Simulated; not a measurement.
# Ga2BiP: how the settings move a single-point run

How sensitive is a single-point run of Ga2BiP to its settings? A reference run comes first, then two runs with altered input. The cell is built on a prototype (ordering on zincblende) and needn't be the phase found in nature.

Program: an electronic-structure code. Level of theory: reference: DFT, PBEsol, plane waves, PAW. These are calculated values, not measurements.

3 further runs of the same task are left out: 3 that didn't finish.

## Step 1: The structure to begin with

It takes space group R3m (No. 160, trigonal). Conventional cell: a = 4.166 Å, b = 4.166 Å, c = 20.595 Å, α = 90.00°, β = 90.00°, γ = 120.00°. Around P (site symmetry 3m) lie 4 Ga at 2.36 to 2.49 Å. Bi (site symmetry 3m) has 4 Ga at 2.65 to 2.75 Å as nearest neighbours. Ga (site symmetry 3m) has 3 P at 2.49 Å and 1 Bi at 2.75 Å as nearest neighbours. Around Ga (site symmetry 3m) lie 1 P at 2.36 Å and 3 Bi at 2.65 Å.

Structure file:

```cif
data_structure
_symmetry_space_group_name_H-M 'P 1'
_symmetry_Int_Tables_number 1
_cell_length_a 7.2742
_cell_length_b 7.2742
_cell_length_c 7.2742
_cell_angle_alpha 33.281
_cell_angle_beta 33.281
_cell_angle_gamma 33.281
_cell_volume 103.19
loop_
_atom_site_label
_atom_site_type_symbol
_atom_site_fract_x
_atom_site_fract_y
_atom_site_fract_z
_atom_site_occupancy
P1 P 0.99986 0.99986 0.99986 1
Bi1 Bi 0.50125 0.50125 0.50125 1
Ga1 Ga 0.63467 0.63467 0.63467 1
Ga2 Ga 0.11422 0.11422 0.11422 1
```

## Step 2: Reference

Input file input.yaml:

```yaml
crystal:
  lattice:
    - [2.0830587632, 1.2026545376, 6.864970599]
    - [-2.0830587632, 1.2026545376, 6.864970599]
    - [0.0, -2.4053090753, 6.864970599]
  atoms:
    - { symbol: P, position: [-0.0001383377, -0.0001383377, -0.0001383377] }
    - { symbol: Bi, position: [0.5012464727, 0.5012464727, 0.5012464727] }
    - { symbol: Ga, position: [0.6346737684, 0.6346737684, 0.6346737684] }
    - { symbol: Ga, position: [0.1142180966, 0.1142180966, 0.1142180966] }
kpoints:
  mp_grid: { grid: [6, 6, 6] }
hamiltonian:
  xc: pbesol
scf:
  occupations: { method: fermi_dirac, width: 0.02 }
  n_extra_bands: 5
output:
  forces: true
  stress: true
  eigenvalues: true
```

On the command line:

```sh
> dft run input.yaml --threads 4 --pin off --max-ram 3686MiB --backend cpu --events-out ev --progress --plain --runs-dir out
```

The main lines of its log:

```text
[...]
Basis set: ecut = 420 eV, 1973 PW (Γ), FFT grids on a1−a3, a2−a3, a3, exchange–correlation on 60×60×100 points (8 copies of the dense FFT grid, shifted against one another)
[...]
k-points: 32 of 216 (time reversal used)
[...]
SCF iter   1: F=—  HF=-20468.642274 eV  |F-HF|=—  |Δ(HF+E_count)|=         —  Δρ=4.27e-3  dr2=4.56e-2  ethr=1.77e-3  ⟨swp⟩=7.1  Hψ=4334  notcnv=0
preconditioner: auto → Resta (q_TF=auto, 2.385 Å⁻¹)  ε∞=3.3  [insulator: Δε(μ)=0.082 eV  Ē_g=16.185 eV  σ=0.020 eV  W_gap=0.68  n_scr=28 (ndim 8)  ℏωp=24.8 eV  f_vac=0.045  D(μ)=0.42/eV (n_scr^D=0)  ε∞_Penn≈3.3]
SCF iter   2: F=—  HF=-20468.630912 eV  |F-HF|=—  |Δ(HF+E_count)|=   1.14e-2  Δρ=1.44e-3  dr2=4.52e-3  ethr=9.91e-5  ⟨swp⟩=2.9  Hψ=1519  notcnv=0  defer=23
[...]
SCF iter   6: F=—  HF=-20468.630487 eV  |F-HF|=—  |Δ(HF+E_count)|=   7.34e-6  Δρ=2.12e-5  dr2=1.84e-6  ethr=2.58e-8  ⟨swp⟩=2.0  Hψ=1621  notcnv=0  defer=23
SCF iter   7: F=-20468.630487 eV  HF=-20468.630487 eV  |F-HF|=4.38e-8  |Δ(HF+E_count)|=   1.44e-7  Δρ=8.20e-6  dr2=5.55e-8  ethr=2.17e-10  ⟨swp⟩=8.7  Hψ=4737  notcnv=0
[...]
SCF converged after 7 iterations
Free energy (F): -20468.630487 eV
[...]
E sigma→0 (E₀):  -20468.630077 eV
[...]
Fermi energy:    7.877433 eV
[...]
  P = ⅓ Tr σ = -0.4527 GPa (-4.527 kbar)
[...]
```

Wall time 2.7 s (4 threads of an x86-64 CPU, shared host); peak memory 0.55 GiB.

## Step 3: Changed: occupations.width 0.2

Edit input.yaml of step 2 so:

```diff
@@ -15,3 +15,3 @@
 scf:
-  occupations: { method: fermi_dirac, width: 0.02 }
+  occupations: { method: fermi_dirac, width: 0.2 }
   n_extra_bands: 5
```

On the command line:

```sh
> dft run input.yaml --threads 4 --pin off --max-ram 3686MiB --backend cpu --events-out ev --progress --plain --runs-dir out
```

Log:

```text
Warning: RAYON_NUM_THREADS=4 ignored (pool sized by the plan → 4); use --threads N
basis.fft_grid_basis auto: the FFT boxes are laid along the combinations [[1, 0, -1], [0, 1, -1], [0, 0, 1]] of the cell's own vectors, 4.166, 4.166 and 7.274 Å long. The dense box has 30×30×50 points. Along the cell's own vectors, as sized, it would have 50×50×50, 2.78 times as many. Of the 6 symmetry operations that the crystal satisfies within crystal.symmetry.tolerance (time reversal apart; of a slab, those that keep its plane) the dense box along the cell's own vectors carries 6, and the one as laid loses 4 of those. basis.fft_grid_basis: typed keeps the cell's own vectors: state it where this run's energies or levels are differenced outside the engine with another run's, or held beside a run that keeps those vectors.
scf.n_extra_bands = 5 over 23 filled bands (N_el = 46.0): the run solves 28 bands
Engine: dft, x86_64-unknown-linux-gnu
Pseudopotentials: kind: paw
Pseudopotential: P, paw, valence charge 5, recommended cutoff 420 eV (normal), P.paw
Pseudopotential: Bi, paw, valence charge 15, recommended cutoff 420 eV (normal), Bi.paw
Pseudopotential: Ga, paw, valence charge 13, recommended cutoff 420 eV (normal), Ga.paw
Functional definition: PBEsol
  exchange = pbesol_x
  correlation = pbesol_c
Crystal: 4 atoms, lattice volume = 103.189 Å³
Basis set: ecut = 420 eV, 1973 PW (Γ), FFT grids on a1−a3, a2−a3, a3, exchange–correlation on 60×60×100 points (8 copies of the dense FFT grid, shifted against one another)
Bands: 28, of which v1, the nominal top of the filled ones, is band 23 counted from 1 (22 counted from 0)
Symmetry: 6 space group operations
Space group: R3m (ITA 160), of the structure as read, at distance tolerance 4.7e-5 Å
k-points: 32 of 216 (time reversal used)
Non-local potential: P, projectors of the file, l = 0: 2, l = 1: 2, l = 2: 2
Non-local potential: Bi, projectors of the file, l = 0: 2, l = 1: 2, l = 2: 2, l = 3: 2
Non-local potential: Ga, projectors of the file, l = 0: 2, l = 1: 2, l = 2: 3, l = 3: 1
PAW form: soft (Blöchl's): semilocal exchange-correlation on the pseudo side does not see the compensation charge
PAW frozen core: P, regenerated for the run's functional, and the local potential with it (the file was generated under x = pbe(κ = 0.804, μ = 0.2195149727645171), c = pbe(β = 0.06672455060314922))
PAW frozen core: Bi, regenerated for the run's functional, and the local potential with it (the file was generated under x = pbe(κ = 0.804, μ = 0.2195149727645171), c = pbe(β = 0.06672455060314922))
PAW frozen core: Ga, regenerated for the run's functional, and the local potential with it (the file was generated under x = pbe(κ = 0.804, μ = 0.2195149727645171), c = pbe(β = 0.06672455060314922))
PAW one-centre angular grid: P, 110 points (default); XC on 64 Gauss nodes
PAW one-centre angular grid: Bi, 590 points (default); XC on 64 Gauss nodes
PAW one-centre angular grid: Ga, 590 points (default); XC on 64 Gauss nodes
Initial density: superposition of atomic densities (neutral atoms: chi_scale 0, normalization atom), corrected by the library's trained network
Initial wavefunctions: pseudopotential atomic-orbital guess
Functional: x = pbesol(κ = 0.804, μ = 0.12345679012345678), c = pbesol(β = 0.046)
SCF iter   1: F=—  HF=-20468.680812 eV  |F-HF|=—  |Δ(HF+E_count)|=         —  Δρ=4.25e-3  dr2=3.57e-2  ethr=1.77e-3  ⟨swp⟩=6.1  Hψ=4028  notcnv=0
preconditioner: auto → LDOS  [metal: Δε(μ)=0.082 eV  Ē_g=16.185 eV  σ=0.200 eV  W_gap=0.10  n_scr=28 (ndim 8)  ℏωp=24.8 eV  f_vac=0.045  D(μ)=0.64/eV (n_scr^D=2)  β→1.0]
SCF iter   2: F=—  HF=-20468.678610 eV  |F-HF|=—  |Δ(HF+E_count)|=   2.20e-3  Δρ=3.05e-3  dr2=2.10e-2  ethr=7.76e-5  ⟨swp⟩=3.3  Hψ=2296  notcnv=0
SCF iter   3: F=—  HF=-20468.672316 eV  |F-HF|=—  |Δ(HF+E_count)|=   6.29e-3  Δρ=6.57e-4  dr2=1.10e-3  ethr=4.57e-5  ⟨swp⟩=2.0  Hψ=1323  notcnv=0
SCF iter   4: F=—  HF=-20468.672025 eV  |F-HF|=—  |Δ(HF+E_count)|=   2.91e-4  Δρ=1.65e-4  dr2=6.63e-5  ethr=2.39e-6  ⟨swp⟩=2.9  Hψ=1838  notcnv=0
SCF iter   5: F=—  HF=-20468.672022 eV  |F-HF|=—  |Δ(HF+E_count)|=   2.88e-6  Δρ=3.51e-5  dr2=1.68e-6  ethr=1.44e-7  ⟨swp⟩=3.2  Hψ=1795  notcnv=0
SCF iter   6: F=—  HF=-20468.672023 eV  |F-HF|=—  |Δ(HF+E_count)|=   8.59e-7  Δρ=1.14e-5  dr2=2.31e-7  ethr=3.65e-9  ⟨swp⟩=2.0  Hψ=1364  notcnv=0
SCF iter   7: F=-20468.672023 eV  HF=-20468.672023 eV  |F-HF|=1.09e-11  |Δ(HF+E_count)|=   3.28e-8  Δρ=3.34e-6  dr2=9.40e-9  ethr=2.17e-10  ⟨swp⟩=8.6  Hψ=4514  notcnv=0
SCF 1 converged in 7 iterations: F = -20468.672023 eV  dr2 = 9.40e-9
SCF converged after 7 iterations
Free energy (F): -20468.672023 eV
Harris-Foulkes:  -20468.672023 eV  (|F-HF|=1.09e-11)
Internal energy: -20468.577280 eV  (E = F + TS)
E sigma→0 (E₀):  -20468.624651 eV
Entropy (-TS):   -0.094744 eV (-23.686 meV/atom)
Fermi energy:    7.831185 eV
--- Per-component energies (eV) ---
  E_band       = -260.440526
  E_kinetic    = 603.891518
  E_local      = -6147.453501  (includes V_loc(G=0)·N_el)
  E_nonlocal   = 1444.608369
  E_hartree    = 2636.345178
  E_xc         = -346.789319
  E_vxc        = -319.186326  (∫ρ·V_xc dr)
  E_paw        = -14961.592734  (= ΣΔE_a)
  E_vpaw       = -1114.987383  (= ΣTr[D̂ρ^β])
  E_aug_tail   = -0.000699  (compensation charges beyond the density's cutoff)
  E_ewald      = -3699.447895
  E_core_change = 1.861804  (= ΣΔE_core)
  E_smearing   = -0.094744  (= −TS)
  E_closure    = -0.000000  (closes the sum)
  Σ components = -20468.672023   (vs F -20468.672023, Δ=0.00e0)
--- Forces (eV/Å), atoms counted from 1 ---
  atom   1  P      0.00000000     0.00000000    -0.04307292
  atom   2  Bi     0.00000000    -0.00000000     0.13886917
  atom   3  Ga    -0.00000000    -0.00000000     0.11416908
  atom   4  Ga     0.00000000     0.00000000    -0.20997245
  max |Σ_I F_I| component: 7.12e-6 eV/Å
--- Stress (GPa, compression-positive) ---
       -0.494243       0.000000       0.000000
        0.000000      -0.494243      -0.000000
        0.000000      -0.000000       0.046197
  P = ⅓ Tr σ = -0.3141 GPa (-3.141 kbar)
--- Band table (eV; the first three rows and the last of 32) ---
  k-point 0: bands = ["-14.7875", "-14.7875", "-14.7793", "-14.7334", "-14.7334", "-7.6444", "-7.5978", "-7.5978", "-7.5581", "-7.5581", "-7.3467", "-7.2936", "-7.2936", "-7.2453", "-7.2453", "-4.9423", "-3.3268", "0.8828", "5.7946", "5.7946", "6.7836", "7.1731", "8.1408", "8.1408", "8.2345", "10.5333", "10.5333", "10.9142"]
  k-point 1: bands = ["-14.7896", "-14.7835", "-14.7750", "-14.7348", "-14.7303", "-7.6426", "-7.6036", "-7.5938", "-7.5598", "-7.5563", "-7.3460", "-7.3052", "-7.2894", "-7.2497", "-7.2471", "-4.6701", "-3.1577", "1.0093", "4.1550", "5.4289", "5.4877", "6.6921", "7.4367", "8.4828", "9.6056", "10.3609", "11.1475", "11.3928"]
  k-point 2: bands = ["-14.7944", "-14.7772", "-14.7671", "-14.7365", "-14.7225", "-7.6453", "-7.6086", "-7.5876", "-7.5631", "-7.5508", "-7.3577", "-7.3143", "-7.2808", "-7.2568", "-7.2508", "-3.9367", "-2.8366", "1.0217", "2.5659", "3.7517", "5.0085", "5.5126", "6.5535", "8.7582", "9.8643", "10.6035", "12.1536", "12.7767"]
  k-point 31: bands = ["-14.7875", "-14.7875", "-14.7792", "-14.7334", "-14.7334", "-7.6438", "-7.5975", "-7.5975", "-7.5577", "-7.5577", "-7.3490", "-7.2943", "-7.2943", "-7.2453", "-7.2453", "-4.5196", "-4.0734", "2.8335", "3.4850", "5.8703", "5.8703", "7.4924", "7.7964", "7.7964", "9.3029", "11.1096", "11.1096", "11.8041"]
```

It took 2.6 s on 4 threads of an x86-64 CPU, shared host; peak memory 0.55 GiB.

Changing the smearing moves the energy by +1.4 meV/atom (σ→0 values), and the largest force goes from 0.09 to 0.21 eV/Å.

## Step 4: Variant: dispersion d3bj

Edit input.yaml of step 2 so:

```diff
@@ -14,2 +14,3 @@
   xc: pbesol
+  dispersion: d3bj
 scf:
```

On the command line:

```sh
> dft run input.yaml --threads 4 --pin off --max-ram 3686MiB --backend cpu --events-out ev --progress --plain --runs-dir out
```

Log:

```text
Warning: RAYON_NUM_THREADS=4 ignored (pool sized by the plan → 4); use --threads N
basis.fft_grid_basis auto: the FFT boxes are laid along the combinations [[1, 0, -1], [0, 1, -1], [0, 0, 1]] of the cell's own vectors, 4.166, 4.166 and 7.274 Å long. The dense box has 30×30×50 points. Along the cell's own vectors, as sized, it would have 50×50×50, 2.78 times as many. Of the 6 symmetry operations that the crystal satisfies within crystal.symmetry.tolerance (time reversal apart; of a slab, those that keep its plane) the dense box along the cell's own vectors carries 6, and the one as laid loses 4 of those. basis.fft_grid_basis: typed keeps the cell's own vectors: state it where this run's energies or levels are differenced outside the engine with another run's, or held beside a run that keeps those vectors.
scf.n_extra_bands = 5 over 23 filled bands (N_el = 46.0): the run solves 28 bands
Engine: dft, x86_64-unknown-linux-gnu
Pseudopotentials: kind: paw
Pseudopotential: P, paw, valence charge 5, recommended cutoff 420 eV (normal), P.paw
Pseudopotential: Bi, paw, valence charge 15, recommended cutoff 420 eV (normal), Bi.paw
Pseudopotential: Ga, paw, valence charge 13, recommended cutoff 420 eV (normal), Ga.paw
Functional definition: PBEsol
  exchange = pbesol_x
  correlation = pbesol_c
Crystal: 4 atoms, lattice volume = 103.189 Å³
Basis set: ecut = 420 eV, 1973 PW (Γ), FFT grids on a1−a3, a2−a3, a3, exchange–correlation on 60×60×100 points (8 copies of the dense FFT grid, shifted against one another)
Bands: 28, of which v1, the nominal top of the filled ones, is band 23 counted from 1 (22 counted from 0)
Symmetry: 6 space group operations
Space group: R3m (ITA 160), of the structure as read, at distance tolerance 4.7e-5 Å
k-points: 32 of 216 (time reversal used)
Non-local potential: P, projectors of the file, l = 0: 2, l = 1: 2, l = 2: 2
Non-local potential: Bi, projectors of the file, l = 0: 2, l = 1: 2, l = 2: 2, l = 3: 2
Non-local potential: Ga, projectors of the file, l = 0: 2, l = 1: 2, l = 2: 3, l = 3: 1
PAW form: soft (Blöchl's): semilocal exchange-correlation on the pseudo side does not see the compensation charge
PAW frozen core: P, regenerated for the run's functional, and the local potential with it (the file was generated under x = pbe(κ = 0.804, μ = 0.2195149727645171), c = pbe(β = 0.06672455060314922))
PAW frozen core: Bi, regenerated for the run's functional, and the local potential with it (the file was generated under x = pbe(κ = 0.804, μ = 0.2195149727645171), c = pbe(β = 0.06672455060314922))
PAW frozen core: Ga, regenerated for the run's functional, and the local potential with it (the file was generated under x = pbe(κ = 0.804, μ = 0.2195149727645171), c = pbe(β = 0.06672455060314922))
PAW one-centre angular grid: P, 110 points (default); XC on 64 Gauss nodes
PAW one-centre angular grid: Bi, 590 points (default); XC on 64 Gauss nodes
PAW one-centre angular grid: Ga, 590 points (default); XC on 64 Gauss nodes
Initial density: superposition of atomic densities (neutral atoms: chi_scale 0, normalization atom), corrected by the library's trained network
Initial wavefunctions: pseudopotential atomic-orbital guess
Functional: x = pbesol(κ = 0.804, μ = 0.12345679012345678), c = pbesol(β = 0.046)
SCF iter   1: F=—  HF=-20469.860396 eV  |F-HF|=—  |Δ(HF+E_count)|=         —  Δρ=4.27e-3  dr2=4.56e-2  ethr=1.77e-3  ⟨swp⟩=7.1  Hψ=4334  notcnv=0
preconditioner: auto → Resta (q_TF=auto, 2.385 Å⁻¹)  ε∞=3.3  [insulator: Δε(μ)=0.082 eV  Ē_g=16.185 eV  σ=0.020 eV  W_gap=0.68  n_scr=28 (ndim 8)  ℏωp=24.8 eV  f_vac=0.045  D(μ)=0.42/eV (n_scr^D=0)  ε∞_Penn≈3.3]
SCF iter   2: F=—  HF=-20469.849034 eV  |F-HF|=—  |Δ(HF+E_count)|=   1.14e-2  Δρ=1.44e-3  dr2=4.52e-3  ethr=9.91e-5  ⟨swp⟩=2.9  Hψ=1519  notcnv=0  defer=23
preconditioner: auto → LDOS  [insulator: Δε(μ)=0.079 eV  Ē_g=16.185 eV  σ=0.020 eV  W_gap=0.73  n_scr=28 (ndim 8)  ℏωp=24.8 eV  f_vac=0.042  D(μ)=0.51/eV (n_scr^D=2)  ε∞_Penn≈3.3  β→1.0]
SCF iter   3: F=—  HF=-20469.848821 eV  |F-HF|=—  |Δ(HF+E_count)|=   2.13e-4  Δρ=5.75e-4  dr2=6.28e-4  ethr=9.83e-6  ⟨swp⟩=2.5  Hψ=1690  notcnv=0  defer=23
SCF iter   4: F=—  HF=-20469.848675 eV  |F-HF|=—  |Δ(HF+E_count)|=   1.46e-4  Δρ=3.12e-4  dr2=1.98e-4  ethr=1.37e-6  ⟨swp⟩=2.1  Hψ=1742  notcnv=0  defer=23
SCF iter   5: F=—  HF=-20469.848617 eV  |F-HF|=—  |Δ(HF+E_count)|=   5.84e-5  Δρ=9.68e-5  dr2=1.19e-5  ethr=4.30e-7  ⟨swp⟩=2.1  Hψ=1293  notcnv=0  defer=23
SCF iter   6: F=—  HF=-20469.848609 eV  |F-HF|=—  |Δ(HF+E_count)|=   7.34e-6  Δρ=2.12e-5  dr2=1.84e-6  ethr=2.58e-8  ⟨swp⟩=2.0  Hψ=1621  notcnv=0  defer=23
SCF iter   7: F=-20469.848609 eV  HF=-20469.848609 eV  |F-HF|=4.38e-8  |Δ(HF+E_count)|=   1.44e-7  Δρ=8.20e-6  dr2=5.55e-8  ethr=2.17e-10  ⟨swp⟩=8.7  Hψ=4737  notcnv=0
SCF 1 converged in 7 iterations: F = -20469.848609 eV  dr2 = 5.55e-8
SCF converged after 7 iterations
Free energy (F): -20469.848609 eV
Harris-Foulkes:  -20469.848609 eV  (|F-HF|=4.38e-8)
Internal energy: -20469.847789 eV  (E = F + TS)
E sigma→0 (E₀):  -20469.848199 eV
Entropy (-TS):   -0.000820 eV (-0.205 meV/atom)
Fermi energy:    7.877433 eV
--- Per-component energies (eV) ---
  E_band       = -260.098015
  E_kinetic    = 603.881823
  E_local      = -6147.965097  (includes V_loc(G=0)·N_el)
  E_nonlocal   = 1444.682391
  E_hartree    = 2636.882376
  E_xc         = -346.723682
  E_vxc        = -319.117829  (∫ρ·V_xc dr)
  E_paw        = -14961.800688  (= ΣΔE_a)
  E_vpaw       = -1115.332010  (= ΣTr[D̂ρ^β])
  E_aug_tail   = -0.000699  (compensation charges beyond the density's cutoff)
  E_ewald      = -3699.447895
  E_disp       = -1.218122  (pairwise vdW)
  E_core_change = 1.861804  (= ΣΔE_core)
  E_smearing   = -0.000820  (= −TS)
  E_closure    = -0.000000  (closes the sum)
  Σ components = -20469.848609   (vs F -20469.848609, Δ=0.00e0)
--- Forces (eV/Å), atoms counted from 1 ---
  atom   1  P      0.00000000     0.00000000    -0.03320999
  atom   2  Bi    -0.00000000    -0.00000000     0.06532073
  atom   3  Ga     0.00000000    -0.00000000     0.06409801
  atom   4  Ga     0.00000000     0.00000000    -0.09623723
  max |Σ_I F_I| component: 2.85e-5 eV/Å
--- Stress (GPa, compression-positive) ---
       -2.469542       0.000000       0.000000
        0.000000      -2.469542      -0.000000
        0.000000      -0.000000      -2.057751
  P = ⅓ Tr σ = -2.3323 GPa (-23.323 kbar)
--- Band table (eV; the first three rows and the last of 32) ---
  k-point 0: bands = ["-14.7310", "-14.7310", "-14.7296", "-14.6784", "-14.6784", "-7.6948", "-7.6509", "-7.6509", "-7.6107", "-7.6107", "-7.3136", "-7.2549", "-7.2549", "-7.2090", "-7.2090", "-4.9278", "-3.3331", "0.8801", "5.7576", "5.7576", "6.7544", "7.1723", "8.1814", "8.1814", "8.2511", "10.5060", "10.5060", "10.9264"]
  k-point 1: bands = ["-14.7336", "-14.7275", "-14.7251", "-14.6797", "-14.6749", "-7.6933", "-7.6560", "-7.6468", "-7.6125", "-7.6091", "-7.3121", "-7.2677", "-7.2507", "-7.2131", "-7.2107", "-4.6564", "-3.1634", "1.0058", "4.1182", "5.4497", "5.4659", "6.6895", "7.4766", "8.4517", "9.6180", "10.3570", "11.1376", "11.3649"]
  k-point 2: bands = ["-14.7387", "-14.7221", "-14.7171", "-14.6811", "-14.6661", "-7.6967", "-7.6596", "-7.6403", "-7.6158", "-7.6040", "-7.3209", "-7.2806", "-7.2426", "-7.2200", "-7.2139", "-3.9238", "-2.8412", "1.0120", "2.5545", "3.7700", "4.9686", "5.5111", "6.5948", "8.7249", "9.8952", "10.6049", "12.1448", "12.7611"]
  k-point 31: bands = ["-14.7310", "-14.7310", "-14.7295", "-14.6784", "-14.6784", "-7.6946", "-7.6507", "-7.6507", "-7.6104", "-7.6104", "-7.3155", "-7.2554", "-7.2554", "-7.2090", "-7.2090", "-4.4777", "-4.1076", "2.8252", "3.4892", "5.8293", "5.8293", "7.4569", "7.8360", "7.8360", "9.3434", "11.0745", "11.0745", "11.7910"]
```

Run time: 2.8 s. Hardware: 4 threads of an x86-64 CPU, shared host; peak memory 0.55 GiB.

The energy moves by -304.5 meV/atom, nearly all of it the dispersion term itself (-304.5 meV/atom); that offset belongs to the model and is no gain or loss of stability; the pressure goes from -0.5 to -2.3 GPa.

## Step 5: All runs together

| run | ending | energy change | pressure (GPa) | gap (eV) | force (eV/Å) | cycles | time |
| --- | --- | --- | --- | --- | --- | --- | --- |
| reference | converged | 0 | -0.5 | 0.00 | 0.09 | 7 | 2.7 s |
| 1: occupations.width 0.2 | converged | +1.4 meV/atom (σ→0) | -0.3 | 0.00 | 0.21 | 7 | 2.6 s |
| 2: dispersion d3bj | converged | -304.5 meV/atom (offset of the dispersion model) | -2.3 | 0.00 | 0.10 | 7 | 2.8 s |

Residual by cycle in the longest SCF loop of each run; runs are numbered as in the table. The quantity is the density residual dr2, in eV.

| cycle | reference | run 1 | run 2 |
| --- | --- | --- | --- |
| 1 | 0.0456 | 0.0357 | 0.0456 |
| 2 | 0.00452 | 0.021 | 0.00452 |
| 3 | 6.3e-4 | 0.0011 | 6.3e-4 |
| 4 | 2.0e-4 | 6.6e-5 | 2.0e-4 |
| 5 | 1.2e-5 | 1.7e-6 | 1.2e-5 |
| 6 | 1.8e-6 | 2.3e-7 | 1.8e-6 |
| 7 | 5.6e-8 | 9.4e-9 | 5.6e-8 |

**Reading.** «occupations.width 0.2» moves the energy by +1.4 meV/atom. The pressure spans -2.3 to -0.3 GPa over the reference and the converged variants. Semilocal functionals close small gaps, so the missing gap need not be the real solid's.
